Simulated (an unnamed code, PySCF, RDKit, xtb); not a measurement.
**CH11FSi4: ranking a sample of isomers**

Which of a sample of isomers of CH11FSi4 is the most stable in the gas at 298.15 K, and what are its properties? The sample is small against all isomers, and the most stable one of this formula need not be in it.

Plan: many cheap relaxations first (GFN2-xTB), then density-functional screening, relaxation at r2SCAN-D4/def2-SVP, vibrations (at GFN2-xTB) and a final energy. The numbers are computed, not measured.

**1. Possible bonding patterns**

Isomers were taken from a list of plausible structures; this is a sample, not all of them. That gives 9 candidates.

```csv
label,SMILES,spin
c048,C[Si@H](F)[SiH]([SiH3])[SiH3],singlet
c351,FC[Si@H]([SiH3])[SiH2][SiH3],singlet
c454,F[SiH2]C[SiH]([SiH3])[SiH3],singlet
c506,FC[SiH2][SiH2][SiH2][SiH3],singlet
c577,F[SiH2][SiH2]C[SiH2][SiH3],singlet
c585,F[SiH2][Si@@H]([SiH3])C[SiH3],singlet
c624,F[SiH2][SiH2]C([SiH3])[SiH3],singlet
c652,FC[Si]([SiH3])([SiH3])[SiH3],singlet
c847,F[Si@H]([SiH3])[SiH2]C[SiH3],singlet
```

Candidates are built by distance geometry, with a force field where one applies, in up to four conformers (letters a to d).

**2. Search with GFN2-xTB**

All 31 starts are relaxed the same way. One of them, c577b (taken from a list of plausible isomers, embedded by distance geometry and MMFF94), in full:

The input, start.xyz:

```xyz
17
c577b
C     -1.663822     1.485017     0.291964
F     -1.218186    -0.738521     3.719994
Si    -2.632654     0.114051     3.420366
Si    -2.927932     0.324651     1.111758
Si    -0.048719     0.635665     0.222852
Si     0.049165    -1.017014    -1.400589
H     -3.717425    -0.606680     4.003278
H     -2.460531     1.478159     3.993433
H     -4.245154     0.922861     0.867246
H     -2.922197    -0.966351     0.411998
H     -2.023188     1.735850    -0.668272
H     -1.624495     2.406554     0.899864
H      0.404905     0.144595     1.535542
H      0.966708     1.700390    -0.164163
H     -0.855020    -2.173316    -0.992438
H     -0.422713    -0.471362    -2.676862
H      1.424357    -1.514753    -1.574123
```

Started as:

```bash
xtb start.xyz --gfn 2 --opt
```

What it wrote, cut to the lines that bear on the results:

```text
* xtb version 6.7.1
[...]
          :  # basis functions                  59          :
[...]
          :  # electrons                        38          :
[...]
          :  Hamiltonian                  GFN2-xTB          :
[...]
          :  net charge                          0          :
          :  unpaired electrons                  0          :
[...]
   *** convergence criteria satisfied after 15 iterations ***
[...]
   *** GEOMETRY OPTIMIZATION CONVERGED AFTER 26 ITERATIONS ***
[...]
   *** convergence criteria satisfied after 3 iterations ***
[...]
         ::                     SUMMARY                     ::
         :::::::::::::::::::::::::::::::::::::::::::::::::::::
         :: total energy             -19.434294275983 Eh    ::
         :: gradient norm              0.000679572658 Eh/a0 ::
         :: HOMO-LUMO gap              4.134719089405 eV    ::
         ::.................................................::
         :: SCC energy               -19.595715619744 Eh    ::
         :: -> isotropic ES            0.050453400752 Eh    ::
         :: -> anisotropic ES          0.002451278364 Eh    ::
         :: -> anisotropic XC          0.008159504659 Eh    ::
         :: -> dispersion             -0.014852874522 Eh    ::
         :: repulsion energy           0.161421343762 Eh    ::
         :: add. restraining           0.000000000000 Eh    ::
         :: total charge              -0.000000000000 e     ::
         :::::::::::::::::::::::::::::::::::::::::::::::::::::
[...]
        19        2.0000           -0.3655576              -9.9473 (HOMO)
        20                         -0.2136095              -5.8126 (LUMO)
[...]
          | TOTAL ENERGY              -19.434294275983 Eh   |
          | GRADIENT NORM               0.000679572658 Eh/α |
          | HOMO-LUMO GAP               4.134719089405 eV   |
           -------------------------------------------------
[...]
```

**3. What the search left**

31 of the 31 relaxations converged. 31 distinct structures remain, the lowest 22 here:

```csv
label,start,SMILES after,spin,energy (kcal/mol)
c624b,drawn,F[SiH2][SiH2]C([SiH3])[SiH3],singlet,0.0
c624a,drawn,F[SiH2][SiH2]C([SiH3])[SiH3],singlet,0.4
c624d,drawn,F[SiH2][SiH2]C([SiH3])[SiH3],singlet,0.6
c624c,drawn,F[SiH2][SiH2]C([SiH3])[SiH3],singlet,0.7
c585c,drawn,F[SiH2][Si@@H]([SiH3])C[SiH3],singlet,5.7
c585d,drawn,F[SiH2][Si@@H]([SiH3])C[SiH3],singlet,5.9
c847c,drawn,F[Si@H]([SiH3])[SiH2]C[SiH3],singlet,6.0
c577b,drawn,F[SiH2][SiH2]C[SiH2][SiH3],singlet,6.1
c577a,drawn,F[SiH2][SiH2]C[SiH2][SiH3],singlet,6.5
c454a,drawn,F[SiH2]C[SiH]([SiH3])[SiH3],singlet,6.5
c847d,drawn,F[Si@H]([SiH3])[SiH2]C[SiH3],singlet,6.5
c585a,drawn,F[SiH2][Si@@H]([SiH3])C[SiH3],singlet,6.8
c577c,drawn,F[SiH2][SiH2]C[SiH2][SiH3],singlet,6.8
c454b,drawn,F[SiH2]C[SiH]([SiH3])[SiH3],singlet,7.1
c585b,drawn,F[SiH2][Si@@H]([SiH3])C[SiH3],singlet,7.1
c577d,drawn,F[SiH2][SiH2]C[SiH2][SiH3],singlet,7.1
c847b,drawn,F[Si@H]([SiH3])[SiH2]C[SiH3],singlet,7.3
c847a,drawn,F[Si@H]([SiH3])[SiH2]C[SiH3],singlet,7.3
c454d,drawn,F[SiH2]C[SiH]([SiH3])[SiH3],singlet,7.7
c454c,drawn,F[SiH2]C[SiH]([SiH3])[SiH3],singlet,7.9
c048b,drawn,C[Si@H](F)[SiH]([SiH3])[SiH3],singlet,13.7
c048a,drawn,C[Si@H](F)[SiH]([SiH3])[SiH3],singlet,14.4
```

**4. Single points on the low minima**

A choice of the minima (the low ones first, few conformers of a pattern, up to a cap) and the lowest that fell apart get a single point at r2SCAN-D4/def2-SVP on the tight-binding geometry, and one at HF/STO-3G for comparison. The lowest singlets are also tried as triplets at the same geometry (label ending in t). Within 30 kcal/mol but not screened, among others: c624d, c624c, c585a, c577c, c585b, c577d, c847b, c847a, c454d, c454c. The first, c624b:

The input, input.yaml:

```yaml
crystal:
  periodic: [false, false, false]
  atoms:
    - {symbol: C, position_ang: [0.385256, 0.604752, 1.208582]}
    - {symbol: F, position_ang: [5.170352, 0.619846, 0.750439]}
    - {symbol: Si, position_ang: [3.707658, 0.148838, 0.242264]}
    - {symbol: Si, position_ang: [2.173280, 1.080044, 1.679683]}
    - {symbol: Si, position_ang: [0.044162, -1.258741, 1.376239]}
    - {symbol: Si, position_ang: [-0.142996, 1.290436, -0.484640]}
    - {symbol: H, position_ang: [3.709472, 0.611918, -1.143957]}
    - {symbol: H, position_ang: [3.844738, -1.306223, 0.243724]}
    - {symbol: H, position_ang: [2.251101, 2.554230, 1.710213]}
    - {symbol: H, position_ang: [2.391544, 0.672055, 3.081719]}
    - {symbol: H, position_ang: [-0.253196, 1.097761, 1.948562]}
    - {symbol: H, position_ang: [0.843306, -1.997365, 0.393883]}
    - {symbol: H, position_ang: [-1.376947, -1.539155, 1.153303]}
    - {symbol: H, position_ang: [0.399811, -1.712533, 2.724326]}
    - {symbol: H, position_ang: [0.079410, 2.738906, -0.528878]}
    - {symbol: H, position_ang: [0.643715, 0.650645, -1.543598]}
    - {symbol: H, position_ang: [-1.567090, 1.033642, -0.717263]}
basis:
  gaussian:
    orbitals: def2-SVP
hamiltonian:
  xc: r2scan
  dispersion: d4
scf:
  lower_state_search: "off"
```

Started as:

```bash
dft run input.yaml --threads 4 --pin off --max-ram 7830MiB --events-out events.jsonl --progress --plain --runs-dir runs
```

What it wrote, cut to the lines that bear on the results:

```text
Warning: RAYON_NUM_THREADS=4 ignored (pool sized by the plan → 4); use --threads N
Functional definition: r2SCAN
  name "r2SCAN"
[...]
1728 factors; their error is unknown
[...]
mean field -35427.20689256 eV, -1301.9258398784 hartree, gradient 2.8e-6 eV, S^2 0.000000; 0 other end points of the search recorded, 0 dependent functions left out
reference -35427.20690611 eV, -1301.9258403762 hartree; 41, 41 occupied and 114, 114 virtual orbitals, 1728 factors
Total energy: -35427.33925626 eV, -1301.9307041546 hartree
Checks for a lower state left out: stability, starts, cluster_reference, orbital_swaps, neighbouring_geometries, increment
```

Run time: 2.2 s. Hardware: 4 threads of Arm Neoverse V2, shared host; peak memory 0.22 GiB.

Relative energies in kcal/mol, each column from its lowest structure that stays in one piece:

```csv
label,SMILES,spin,GFN2-xTB,HF/STO-3G,r2SCAN-D4/def2-SVP
c048a,C[Si@H](F)[SiH]([SiH3])[SiH3],singlet,14.4,0.0,0.0
c048b,C[Si@H](F)[SiH]([SiH3])[SiH3],singlet,13.7,0.9,0.3
c454a,F[SiH2]C[SiH]([SiH3])[SiH3],singlet,6.5,7.0,2.8
c454b,F[SiH2]C[SiH]([SiH3])[SiH3],singlet,7.1,6.5,2.9
c624a,F[SiH2][SiH2]C([SiH3])[SiH3],singlet,0.4,16.2,9.0
c585c,F[SiH2][Si@@H]([SiH3])C[SiH3],singlet,5.7,11.0,9.6
c585d,F[SiH2][Si@@H]([SiH3])C[SiH3],singlet,5.9,11.0,9.6
c624b,F[SiH2][SiH2]C([SiH3])[SiH3],singlet,0.0,17.0,9.9
c847d,F[Si@H]([SiH3])[SiH2]C[SiH3],singlet,6.5,10.2,10.6
c577a,F[SiH2][SiH2]C[SiH2][SiH3],singlet,6.5,10.5,10.7
c577b,F[SiH2][SiH2]C[SiH2][SiH3],singlet,6.1,10.4,10.7
c847c,F[Si@H]([SiH3])[SiH2]C[SiH3],singlet,6.0,10.7,11.2
c048at,C[Si@H](F)[SiH]([SiH3])[SiH3],triplet,–,–,123.7
c454at,F[SiH2]C[SiH]([SiH3])[SiH3],triplet,–,–,132.0
```

Measured from c048a, GFN2-xTB misplaces c624b by 24 kcal/mol against r2SCAN-D4/def2-SVP, so minima dropped on its energies alone could hide the lowest isomer.

**5. Third filter: density-functional geometries**

6 candidates are relaxed at r2SCAN-D4/def2-SVP (chosen among the lowest in one piece, one conformer a pattern). The first, c048a:

The input, input.yaml:

```yaml
crystal:
  periodic: [false, false, false]
  atoms:
    - {symbol: C, position_ang: [0.105375, 2.909587, -0.410664]}
    - {symbol: F, position_ang: [1.790267, 0.884342, -1.378339]}
    - {symbol: Si, position_ang: [0.951100, 1.253427, -0.036918]}
    - {symbol: Si, position_ang: [-0.513454, -0.505826, 0.375201]}
    - {symbol: Si, position_ang: [-1.812778, -0.105127, 2.264783]}
    - {symbol: Si, position_ang: [0.523470, -2.591376, 0.388598]}
    - {symbol: H, position_ang: [-0.420375, 3.284376, 0.462279]}
    - {symbol: H, position_ang: [0.821316, 3.668233, -0.716741]}
    - {symbol: H, position_ang: [-0.621798, 2.805011, -1.211605]}
    - {symbol: H, position_ang: [2.036644, 1.467015, 0.921300]}
    - {symbol: H, position_ang: [-1.463387, -0.514342, -0.768225]}
    - {symbol: H, position_ang: [-0.982336, -0.006687, 3.468190]}
    - {symbol: H, position_ang: [-2.778328, -1.176892, 2.512914]}
    - {symbol: H, position_ang: [-2.588413, 1.136834, 2.207507]}
    - {symbol: H, position_ang: [1.536774, -2.650434, 1.447632]}
    - {symbol: H, position_ang: [-0.425013, -3.675727, 0.661973]}
    - {symbol: H, position_ang: [1.202233, -2.937707, -0.860288]}
basis:
  gaussian:
    orbitals: def2-SVP
hamiltonian:
  xc: r2scan
  dispersion: d4
relax:
  f_tol: 0.006
scf:
  lower_state_search: "off"
```

Started as:

```bash
dft run input.yaml --threads 4 --pin off --max-ram 7830MiB --events-out events.jsonl --progress --plain --runs-dir runs
```

What it wrote, cut to the lines that bear on the results:

```text
Warning: RAYON_NUM_THREADS=4 ignored (pool sized by the plan → 4); use --threads N
[...]
[... 2 set-up lines as earlier in the session ...]
[...]
1728 factors; their error is unknown
[...]
mean field -35427.64882324 eV, -1301.9420805314 hartree, gradient 6.8e-6 eV, S^2 0.000000; 0 other end points of the search recorded, 0 dependent functions left out
[...]
reference -35427.64883733 eV, -1301.9420810489 hartree; 41, 41 occupied and 114, 114 virtual orbitals, 1728 factors
[...]
Atom 13 at    -2.417319     0.987269     2.862287 Å, force     0.000064    -0.000686    -0.000136 eV/Å
Atom 14 at     1.552334    -2.382275     1.143437 Å, force     0.000317    -0.000889    -0.000002 eV/Å
Atom 15 at    -0.428753    -3.544279     0.355210 Å, force     0.000216     0.000112    -0.000268 eV/Å
Atom 16 at     1.006671    -2.386407    -1.229537 Å, force    -0.000290     0.000453     0.000577 eV/Å
Dipole moment:    -0.247241     0.266796    -0.040561 e Å
Checks for a lower state left out: stability, starts, cluster_reference, orbital_swaps, neighbouring_geometries, increment
```

Run time: 1.9 min. Hardware: 4 threads of Arm Neoverse V2, shared host; peak memory 0.23 GiB.

Energy change by step (eV): 0.0000, -0.1665, -0.1963, -0.2028, -0.2037, -0.2081, -0.2089, -0.2093, -0.2095, -0.2098, -0.2102, -0.2109, -0.2107, -0.2114, -0.2117, -0.2121, -0.2123, -0.2131, -0.2135, -0.2139, -0.2143, -0.2148, -0.2117, -0.2153, -0.2154, -0.2157, -0.2158, -0.2162, -0.2165, -0.2166.

After the run. Bond lengths: C1–Si3 1.865 Å, F2–Si3 1.643 Å, Si3–Si4 2.353 Å, Si4–Si5 2.345 Å, Si4–Si6 2.347 Å, C1–H7 1.103 Å, C1–H8 1.102 Å, C1–H9 1.101 Å, Si3–H10 1.495 Å, Si4–H11 1.501 Å, Si5–H12 1.495 Å, Si5–H13 1.495 Å, Si5–H14 1.496 Å, Si6–H15 1.494 Å, Si6–H16 1.496 Å, Si6–H17 1.493 Å. Some angles: C1–Si3–F2 108.7°, C1–Si3–Si4 113.8°, F2–Si3–Si4 105.9°, Si3–Si4–Si5 110.7°, Si3–Si4–Si6 104.7°, Si5–Si4–Si6 110.4°, C1–Si3–H10 110.7°, F2–Si3–H10 106.4°, Si4–Si3–H10 110.9°, Si3–C1–H7 110.3°.

**6. After refinement**

```csv
label,spin,r2SCAN-D4/def2-SVP (kcal/mol),"r2SCAN-D4/def2-SVP, relaxed (kcal/mol)",time
c048a,singlet,0.0,0.0,1.9 min
c454a,singlet,2.8,2.7,37 s
c585c,singlet,9.6,8.0,67 s
c624a,singlet,9.0,8.7,57 s
c577a,singlet,10.7,10.1,45 s
c847d,singlet,10.6,10.2,62 s
```

c048a: Bond lengths: C1–Si3 1.865 Å, F2–Si3 1.643 Å, Si3–Si4 2.353 Å, Si4–Si5 2.345 Å, Si4–Si6 2.347 Å, C1–H7 1.103 Å, C1–H8 1.102 Å, C1–H9 1.101 Å, Si3–H10 1.495 Å, Si4–H11 1.501 Å, Si5–H12 1.495 Å, Si5–H13 1.495 Å, Si5–H14 1.496 Å, Si6–H15 1.494 Å, Si6–H16 1.496 Å, Si6–H17 1.493 Å. Some angles: C1–Si3–F2 108.7°, C1–Si3–Si4 113.8°, F2–Si3–Si4 105.9°, Si3–Si4–Si5 110.7°, Si3–Si4–Si6 104.7°, Si5–Si4–Si6 110.4°, C1–Si3–H10 110.7°, F2–Si3–H10 106.4°, Si4–Si3–H10 110.9°, Si3–C1–H7 110.3°.

c454a: Bond lengths: C1–Si3 1.861 Å, F2–Si3 1.637 Å, C1–Si4 1.905 Å, Si4–Si5 2.351 Å, Si4–Si6 2.354 Å, Si3–H7 1.489 Å, Si3–H8 1.490 Å, C1–H9 1.105 Å, C1–H10 1.106 Å, Si4–H11 1.500 Å, Si5–H12 1.496 Å, Si5–H13 1.495 Å, Si5–H14 1.497 Å, Si6–H15 1.492 Å, Si6–H16 1.495 Å, Si6–H17 1.497 Å. Some angles: C1–Si3–F2 107.2°, Si3–C1–Si4 114.4°, C1–Si4–Si5 110.8°, C1–Si4–Si6 111.5°, Si5–Si4–Si6 108.7°, C1–Si3–H7 112.6°, C1–Si3–H8 111.4°, F2–Si3–H7 107.4°, F2–Si3–H8 107.7°, Si3–C1–H9 109.1°.

c585c: Bond lengths: F2–Si3 1.639 Å, C1–Si4 1.895 Å, Si3–Si4 2.347 Å, Si4–Si5 2.352 Å, C1–Si6 1.888 Å, Si3–H7 1.494 Å, Si3–H8 1.495 Å, Si4–H9 1.501 Å, Si5–H10 1.497 Å, Si5–H11 1.496 Å, Si5–H12 1.493 Å, C1–H13 1.105 Å, C1–H14 1.105 Å, Si6–H15 1.494 Å, Si6–H16 1.493 Å, Si6–H17 1.495 Å. Some angles: F2–Si3–Si4 106.5°, C1–Si4–Si3 110.9°, C1–Si4–Si5 111.7°, Si3–Si4–Si5 106.0°, Si4–C1–Si6 115.2°, F2–Si3–H7 107.9°, F2–Si3–H8 107.7°, Si4–Si3–H7 111.7°, Si4–Si3–H8 113.9°, C1–Si4–H9 110.9°.

c624a: Bond lengths: F2–Si3 1.640 Å, C1–Si4 1.892 Å, Si3–Si4 2.350 Å, C1–Si5 1.896 Å, C1–Si6 1.889 Å, Si3–H7 1.493 Å, Si3–H8 1.492 Å, Si4–H9 1.497 Å, Si4–H10 1.500 Å, C1–H11 1.109 Å, Si5–H12 1.494 Å, Si5–H13 1.492 Å, Si5–H14 1.494 Å, Si6–H15 1.495 Å, Si6–H16 1.495 Å, Si6–H17 1.494 Å. Some angles: F2–Si3–Si4 107.4°, C1–Si4–Si3 111.9°, Si4–C1–Si5 112.9°, Si4–C1–Si6 112.3°, Si5–C1–Si6 111.5°, F2–Si3–H7 108.0°, F2–Si3–H8 107.9°, Si4–Si3–H7 111.1°, Si4–Si3–H8 113.4°, C1–Si4–H9 109.9°.

**7. Harmonic analysis of the finalists**

The lowest few in one piece go on as finalists (c847d drops out). In this search the thermal terms come from GFN2-xTB at its own nearest minimum. The first, c048a:

The input, start.xyz:

```xyz
17
c048a
C      0.279056     2.740690    -0.890142
F      2.155070     0.648940    -0.394171
Si     0.816583     1.358515     0.241304
Si    -0.776253    -0.358028     0.466961
Si    -1.736307    -0.319877     2.605767
Si     0.436848    -2.341745     0.150124
H     -0.599162     3.258454    -0.470339
H      1.084910     3.481679    -1.016904
H      0.002903     2.354428    -1.883799
H      1.217410     1.894122     1.578332
H     -1.842066    -0.229325    -0.581793
H     -0.654516    -0.498128     3.622538
H     -2.736111    -1.419326     2.768326
H     -2.417319     0.987269     2.862287
H      1.552334    -2.382275     1.143437
H     -0.428753    -3.544279     0.355210
H      1.006671    -2.386407    -1.229537
```

Started as:

```bash
xtb start.xyz --gfn 2 --ohess tight
```

What it wrote, cut to the lines that bear on the results:

```text
[...]
         ::                     SUMMARY                     ::
         :::::::::::::::::::::::::::::::::::::::::::::::::::::
         :: total energy             -19.422546195451 Eh    ::
         :: gradient norm              0.000457643400 Eh/a0 ::
         :: HOMO-LUMO gap              3.728130446913 eV    ::
         ::.................................................::
         :: SCC energy               -19.586410234872 Eh    ::
         :: -> isotropic ES            0.047205604575 Eh    ::
         :: -> anisotropic ES          0.001432906510 Eh    ::
         :: -> anisotropic XC          0.008599271993 Eh    ::
         :: -> dispersion             -0.013805981071 Eh    ::
         :: repulsion energy           0.163864039421 Eh    ::
         :: add. restraining           0.000000000000 Eh    ::
         :: total charge              -0.000000000000 e     ::
         :::::::::::::::::::::::::::::::::::::::::::::::::::::
[...]
          | TOTAL ENERGY              -19.422546195515 Eh   |
          | TOTAL ENTHALPY            -19.304352525751 Eh   |
          | TOTAL FREE ENERGY         -19.359458919876 Eh   |
          | GRADIENT NORM               0.000457581114 Eh/α |
[...]
```

**8. Zero-point energy and free-energy terms**

As xtb prints them, at 298.15 K, with its own treatment of low modes:

```csv
label,SMILES,spin,lowest mode (cm⁻¹),zero-point (kcal/mol),G − E (kcal/mol)
c048a,C[Si@H](F)[SiH]([SiH3])[SiH3],singlet,17,65.0,39.6
c454a,F[SiH2]C[SiH]([SiH3])[SiH3],singlet,24,63.8,39.0
c585c,F[SiH2][Si@@H]([SiH3])C[SiH3],singlet,15,63.8,39.0
c624a,F[SiH2][SiH2]C([SiH3])[SiH3],singlet,12i,62.6,38.5
c577a,F[SiH2][SiH2]C[SiH2][SiH3],singlet,19,63.9,39.6
```

c624a keeps an imaginary mode, a small one that points to a nearly free motion; the harmonic terms are rough for it.

**9. Energies at the top level**

Single points at CCSD(T)/def2-SVP + MP2/def2-TZVPP - MP2/def2-SVP on the refined geometries decide the order.

c048a, CCSD(T)/def2-SVP:

The input, input.yaml:

```yaml
crystal:
  periodic: [false, false, false]
  atoms:
    - {symbol: C, position_ang: [0.279056, 2.740690, -0.890142]}
    - {symbol: F, position_ang: [2.155070, 0.648940, -0.394171]}
    - {symbol: Si, position_ang: [0.816583, 1.358515, 0.241304]}
    - {symbol: Si, position_ang: [-0.776253, -0.358028, 0.466961]}
    - {symbol: Si, position_ang: [-1.736307, -0.319877, 2.605767]}
    - {symbol: Si, position_ang: [0.436848, -2.341745, 0.150124]}
    - {symbol: H, position_ang: [-0.599162, 3.258454, -0.470339]}
    - {symbol: H, position_ang: [1.084910, 3.481679, -1.016904]}
    - {symbol: H, position_ang: [0.002903, 2.354428, -1.883799]}
    - {symbol: H, position_ang: [1.217410, 1.894122, 1.578332]}
    - {symbol: H, position_ang: [-1.842066, -0.229325, -0.581793]}
    - {symbol: H, position_ang: [-0.654516, -0.498128, 3.622538]}
    - {symbol: H, position_ang: [-2.736111, -1.419326, 2.768326]}
    - {symbol: H, position_ang: [-2.417319, 0.987269, 2.862287]}
    - {symbol: H, position_ang: [1.552334, -2.382275, 1.143437]}
    - {symbol: H, position_ang: [-0.428753, -3.544279, 0.355210]}
    - {symbol: H, position_ang: [1.006671, -2.386407, -1.229537]}
basis:
  gaussian:
    orbitals: def2-SVP
total_charge: 0
correlation:
  method: ccsd_t
  frozen_orbitals: {F: 1, Si: 5, H: 0, C: 1}
```

Started as:

```bash
dft run input.yaml --threads 4 --pin off --max-ram 7830MiB --events-out events.jsonl --progress --plain --runs-dir runs
```

What it wrote, cut to the lines that bear on the results:

```text
Warning: RAYON_NUM_THREADS=4 ignored (pool sized by the plan → 4); use --threads N
Functional definition: HF
  name "HF"
[...]
1511 factors; integrals over basis functions are off by at most 1.2e-3 eV
[...]
mean field -35348.41085346 eV, -1299.0301388510 hartree, gradient 9.6e-7 eV, S^2 0.000000; 0 other end points of the search recorded, 0 dependent functions left out
22 core orbitals not correlated: weight in the atoms' cores, before any rotation towards them, 1.000 or more for the frozen orbitals, at most 0.000 for the correlated occupied ones
reference -35348.41085346 eV, -1299.0301388510 hartree; 19, 19 occupied and 114, 114 virtual orbitals, 1511 factors
second order -19.92683806 eV of doubles, -0.00000000 eV of singles
cycle   1  -21.66464800 eV  change    -1.7e0 eV  update   1.2e-1
[...]
cycle   8  -22.49061003 eV  change    3.7e-5 eV  update   4.6e-5
perturbative correction -0.57461418 eV, -0.0211166817 hartree
Total energy: -35371.47607766 eV, -1299.8777702065 hartree
```

Wall time 23 s (4 threads of Arm Neoverse V2, shared host); peak memory 1.2 GiB.

**10. c048a at MP2/def2-TZVPP**

input.yaml, as its differences from that of step 9:

```diff
@@ -21,7 +21,3 @@
 basis:
-  gaussian:
-    orbitals: def2-SVP
-total_charge: 0
-correlation:
-  method: ccsd_t
-  frozen_orbitals: {F: 1, Si: 5, H: 0, C: 1}
+  gaussian: {orbitals: def2-TZVPP}
+correlation: {method: mp2, frozen_orbitals: {F: 1, Si: 5, H: 0, C: 1}}
```

Started as:

```bash
dft run input.yaml --threads 4 --pin off --max-ram 7830MiB --events-out events.jsonl --progress --plain --runs-dir runs
```

What it wrote, cut to the lines that bear on the results:

```text
Warning: RAYON_NUM_THREADS=4 ignored (pool sized by the plan → 4); use --threads N
[... 2 set-up lines as earlier in the session ...]
[...]
2193 factors; integrals over basis functions are off by at most 9.4e-4 eV
[...]
mean field -35364.35166664 eV, -1299.6159529305 hartree, gradient 1.8e-6 eV, S^2 0.000000; 0 other end points of the search recorded, 0 dependent functions left out
22 core orbitals not correlated: weight in the atoms' cores, before any rotation towards them, 1.000 or more for the frozen orbitals, at most 0.000 for the correlated occupied ones
reference -35364.35166664 eV, -1299.6159529305 hartree; 19, 19 occupied and 343, 343 virtual orbitals, 2193 factors
second order -25.32890219 eV of doubles, -0.00000000 eV of singles
Total energy: -35389.68056884 eV, -1300.5467729176 hartree
```

Wall time 10 s (4 threads of Arm Neoverse V2, shared host); peak memory 1.4 GiB.

[end of part 1 of 2]
